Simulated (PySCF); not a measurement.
# BGeH₅O₂S: NMR shifts at several levels of theory, part 2 of 2

PySCF 2.14.0. Atoms count from 0. The steps go on from the part before.

### 9 Shielding tensors: KT3/pcSseg-2

The job: settings as JSON, then the geometry in Å.

```
{"job": {"kind": "nmr", "xc": "KT3", "basis": "pcSseg-2", "pop": false}, "charge": 0, "multiplicity": 1}
O     -0.486520    -1.387994     0.786711
B     -0.785777    -0.265609     0.080125
O     -1.945454    -0.055952    -0.590654
Ge     0.695337     1.181268    -0.003550
S      2.519663     0.167179    -0.838020
H     -1.159657    -2.079175     0.779044
H     -2.586635    -0.776224    -0.545503
H      1.034148     1.801564     1.370524
H      0.411946     2.324663    -0.992927
H      2.354543    -0.931187    -0.068332
```

With the program's defaults for keys left out, this is: GIAO KT3/pcSseg-2 NMR shielding, non-relativistic, gas phase.

The program printed:

```text
coarse grid: 41632 points
cycle   1  E = -2666.7945261088  dE = -1.140e-01  |g| = 1.241e+00  |ddm| = 2.224e+00
cycle   2  E = -2666.1522302012  dE =  6.423e-01  |g| = 2.145e+00  |ddm| = 1.851e+00
cycle   3  E = -2667.0259288098  dE = -8.737e-01  |g| = 1.901e-01  |ddm| = 1.366e+00
cycle   4  E = -2667.0319291423  dE = -6.000e-03  |g| = 9.434e-02  |ddm| = 1.702e-01
cycle   5  E = -2667.0336178237  dE = -1.689e-03  |g| = 1.895e-02  |ddm| = 8.140e-02
cycle   6  E = -2667.0336848666  dE = -6.704e-05  |g| = 9.912e-03  |ddm| = 2.152e-02
cycle   7  E = -2667.0337027088  dE = -1.784e-05  |g| = 3.875e-03  |ddm| = 7.611e-03
cycle   8  E = -2667.0337058159  dE = -3.107e-06  |g| = 1.061e-03  |ddm| = 3.114e-03
final grid: 85272 points
cycle   9  E = -2667.0337092706  dE =  5.867e-07  |g| = 2.060e-03  |ddm| = 3.223e-03
cycle  10  E = -2667.0337063208  dE =  2.950e-06  |g| = 4.306e-03  |ddm| = 4.726e-03
cycle  11  E = -2667.0337102179  dE = -3.897e-06  |g| = 3.733e-04  |ddm| = 2.860e-03
cycle  12  E = -2667.0337102520  dE = -3.413e-08  |g| = 6.412e-05  |ddm| = 3.395e-04
cycle  13  E = -2667.0337102527  dE = -7.326e-10  |g| = 5.192e-06  |ddm| = 5.120e-05
converged SCF energy = -2667.0337102527

GIAO shielding tensors (ppm)
atom      isotropic    diamagn.    paramagn.     s11        s22        s33       span
  0 O      188.273     385.427    -197.154     92.106    226.970    245.744    153.638
  1 B       70.438     194.511    -124.073     60.822     63.352     87.140     26.318
  2 O      187.007     382.897    -195.890     92.279    226.349    242.391    150.112
  3 Ge    1523.827    2761.031   -1237.204   1421.250   1506.776   1643.457    222.207
  4 S      755.943    1057.816    -301.873    658.482    684.413    924.935    266.453
  5 H       28.126      32.114      -3.988     22.913     23.633     37.833     14.920
  6 H       28.000      31.493      -3.493     22.921     23.376     37.704     14.783
  7 H       26.694      28.767      -2.073     20.182     22.129     37.770     17.588
  8 H       27.108      29.019      -1.910     21.274     22.361     37.690     16.416
  9 H       31.548      31.130       0.418     22.679     29.590     42.376     19.697
```

Run time: 46 s. Hardware: 1 thread of Arm Neoverse V1, shared host; peak memory 1.1 GiB.

In short: δ O0 136.2, B1 28.2, Ge3 -189, S4 -230, H7 4.45, H5 3.29 ppm (means over like atoms).

### 10 NMR shieldings: B97-D/pcSseg-2

Same as in step 9 but for these lines:

```diff
@@ -1,2 +1,2 @@
-{"job": {"kind": "nmr", "xc": "KT3", "basis": "pcSseg-2", "pop": false}, "charge": 0, "multiplicity": 1}
+{"job": {"kind": "nmr", "xc": "B97-D", "basis": "pcSseg-2", "pop": false}, "charge": 0, "multiplicity": 1}
 O     -0.486520    -1.387994     0.786711
```

With the program's defaults for keys left out, this is: GIAO B97-D/pcSseg-2 NMR shielding, non-relativistic, gas phase.

The program printed:

```text
coarse grid: 41632 points
cycle   1  E = -2654.4758233898  dE = -1.302e-01  |g| = 1.378e+00  |ddm| = 2.251e+00
cycle   2  E = -2653.8332808200  dE =  6.425e-01  |g| = 2.306e+00  |ddm| = 1.748e+00
cycle   3  E = -2654.7056181315  dE = -8.723e-01  |g| = 2.517e-01  |ddm| = 1.307e+00
cycle   4  E = -2654.7166218008  dE = -1.100e-02  |g| = 1.140e-01  |ddm| = 1.749e-01
cycle   5  E = -2654.7182002023  dE = -1.578e-03  |g| = 1.916e-02  |ddm| = 5.901e-02
cycle   6  E = -2654.7182498655  dE = -4.966e-05  |g| = 1.011e-02  |ddm| = 2.094e-02
cycle   7  E = -2654.7182691458  dE = -1.928e-05  |g| = 3.979e-03  |ddm| = 8.350e-03
cycle   8  E = -2654.7182721028  dE = -2.957e-06  |g| = 1.129e-03  |ddm| = 2.731e-03
final grid: 85272 points
cycle   9  E = -2654.7182559382  dE =  5.423e-07  |g| = 2.299e-03  |ddm| = 3.406e-03
cycle  10  E = -2654.7182523921  dE =  3.546e-06  |g| = 4.953e-03  |ddm| = 4.597e-03
cycle  11  E = -2654.7182569723  dE = -4.580e-06  |g| = 4.130e-04  |ddm| = 2.791e-03
cycle  12  E = -2654.7182570132  dE = -4.088e-08  |g| = 7.584e-05  |ddm| = 3.715e-04
cycle  13  E = -2654.7182570140  dE = -8.454e-10  |g| = 7.125e-06  |ddm| = 5.294e-05
converged SCF energy = -2654.7182570140

GIAO shielding tensors (ppm)
atom      isotropic    diamagn.    paramagn.     s11        s22        s33       span
  0 O      189.732     385.694    -195.962     93.910    230.334    244.951    151.041
  1 B       67.015     195.237    -128.222     55.725     60.599     84.722     28.997
  2 O      188.216     383.257    -195.042     93.865    230.989    239.793    145.927
  3 Ge    1454.942    2758.825   -1303.884   1347.815   1432.428   1584.582    236.768
  4 S      732.395    1057.040    -324.645    631.518    656.398    909.269    277.751
  5 H       28.103      32.072      -3.969     22.994     23.497     37.819     14.825
  6 H       27.984      31.442      -3.457     23.018     23.264     37.670     14.652
  7 H       26.543      28.396      -1.853     20.034     22.012     37.581     17.547
  8 H       26.970      28.677      -1.707     21.135     22.264     37.511     16.375
  9 H       31.528      31.157       0.370     22.771     29.697     42.116     19.344
```

Wall time 46 s (1 thread of Arm Neoverse V1, shared host); peak memory 0.94 GiB.

This run: δ O0 136.2, B1 29.3, Ge3 -191, S4 -229, H7 4.64, H5 3.35 ppm (means over like atoms).

### 11 Shielding tensors: B3LYP/pcSseg-2

Same as in step 10 but for these lines:

```diff
@@ -1,2 +1,2 @@
-{"job": {"kind": "nmr", "xc": "B97-D", "basis": "pcSseg-2", "pop": false}, "charge": 0, "multiplicity": 1}
+{"job": {"kind": "nmr", "xc": "B3LYP", "basis": "pcSseg-2", "pop": false}, "charge": 0, "multiplicity": 1}
 O     -0.486520    -1.387994     0.786711
```

With the program's defaults for keys left out, this is: GIAO B3LYP/pcSseg-2 NMR shielding, non-relativistic, gas phase.

The program printed:

```text
coarse grid: 41632 points
cycle   1  E = -2653.6265932088  dE = -1.503e-01  |g| = 1.446e+00  |ddm| = 2.233e+00
cycle   2  E = -2653.3210598360  dE =  3.055e-01  |g| = 2.008e+00  |ddm| = 1.353e+00
cycle   3  E = -2653.8384759608  dE = -5.174e-01  |g| = 1.801e-01  |ddm| = 8.909e-01
cycle   4  E = -2653.8436000925  dE = -5.124e-03  |g| = 8.212e-02  |ddm| = 1.042e-01
cycle   5  E = -2653.8443211920  dE = -7.211e-04  |g| = 1.189e-02  |ddm| = 3.118e-02
cycle   6  E = -2653.8443401444  dE = -1.895e-05  |g| = 3.468e-03  |ddm| = 1.054e-02
cycle   7  E = -2653.8443427580  dE = -2.614e-06  |g| = 1.203e-03  |ddm| = 3.572e-03
final grid: 85272 points
cycle   8  E = -2653.8443258026  dE =  3.652e-07  |g| = 1.984e-03  |ddm| = 2.380e-03
cycle   9  E = -2653.8443242918  dE =  1.511e-06  |g| = 3.559e-03  |ddm| = 2.699e-03
cycle  10  E = -2653.8443265213  dE = -2.229e-06  |g| = 2.164e-04  |ddm| = 1.594e-03
cycle  11  E = -2653.8443265326  dE = -1.136e-08  |g| = 3.772e-05  |ddm| = 2.000e-04
cycle  12  E = -2653.8443265329  dE = -2.196e-10  |g| = 8.157e-06  |ddm| = 2.310e-05
converged SCF energy = -2653.8443265329

GIAO shielding tensors (ppm)
atom      isotropic    diamagn.    paramagn.     s11        s22        s33       span
  0 O      188.887     385.459    -196.572     87.495    232.260    246.906    159.411
  1 B       63.616     193.963    -130.346     47.810     58.142     84.897     37.086
  2 O      187.092     382.947    -195.855     87.128    233.001    241.146    154.017
  3 Ge    1482.756    2755.555   -1272.799   1383.430   1460.759   1604.080    220.649
  4 S      740.730    1056.220    -315.490    634.302    660.526    927.361    293.059
  5 H       28.042      32.165      -4.123     22.906     23.172     38.048     15.142
  6 H       27.936      31.540      -3.604     22.918     22.998     37.892     14.974
  7 H       26.699      28.295      -1.596     20.151     22.085     37.861     17.710
  8 H       27.070      28.542      -1.471     21.132     22.261     37.818     16.686
  9 H       31.563      31.063       0.500     22.714     29.575     42.400     19.685
```

Run time: 35 s. Hardware: 1 thread of Arm Neoverse V1, shared host; peak memory 1.1 GiB.

This run: δ O0 137.9, B1 32.8, Ge3 -190, S4 -249, H7 4.50, H5 3.40 ppm (means over like atoms).

### 12 Side by side: NMR shifts

Shifts (ppm), means over like atoms, with basis size and wall time:

```tsv
run	H7	H5	H9	O0	B1	Ge3	S4	functions	time
HF/pcSseg-2	4.08	3.42	0.00	108.8	34.2	-171	-286	284	26 s
LDA/pcSseg-2	4.95	3.67	0.11	157.7	31.8	-209	-262	284	43 s
PBE/pcSseg-2	4.68	3.45	-0.12	148.6	30.3	-199	-247	284	49 s
BLYP/pcSseg-2	4.64	3.37	-0.22	145.8	31.2	-196	-228	284	49 s
BP86/pcSseg-2	4.70	3.43	-0.13	146.0	30.3	-197	-244	284	49 s
OPBE/pcSseg-2	4.58	3.48	-0.04	141.0	28.4	-190	-254	284	46 s
KT2/pcSseg-2	4.64	3.32	-0.13	142.1	28.2	-199	-237	284	46 s
KT3/pcSseg-2	4.45	3.29	-0.19	136.2	28.2	-189	-230	284	46 s
B97-D/pcSseg-2	4.64	3.35	-0.13	136.2	29.3	-191	-229	284	46 s
B3LYP/pcSseg-2	4.50	3.40	-0.17	137.9	32.8	-190	-249	284	35 s
```

### 13 Results

What follows sums up all 2 parts.

| quantity | value |
| --- | --- |
| 1H shifts against TMS (HF/pcSseg-2, means over atoms taken as alike) | 4.08, 3.42, 0.00 ppm |
| 17O shifts against H2O (HF/pcSseg-2, means over atoms taken as alike) | 108.8 ppm |
| 11B shifts against BF3·OEt2 (HF/pcSseg-2) | 34.2 ppm |
| 73Ge shifts against GeMe4 (HF/pcSseg-2) | -171 ppm |
| 33S shifts against CS2 (HF/pcSseg-2) | -286 ppm |
| range of the shift of S4 | -286 to -228 ppm |

What this shows: Single values in the summary come from the first run of each kind that ended normally (HF/pcSseg-2), which need not be the best level. At HF/pcSseg-2: The largest span, 337 ppm, is at S4, where the paramagnetic term is -247 ppm. In ppm, S4 moves most: its shift spreads over 58 ppm, from -286 (HF/pcSseg-2) to -228 (BLYP/pcSseg-2). Spin-orbit coupling is left out, which matters for shieldings and couplings at and beside the heavy atoms.
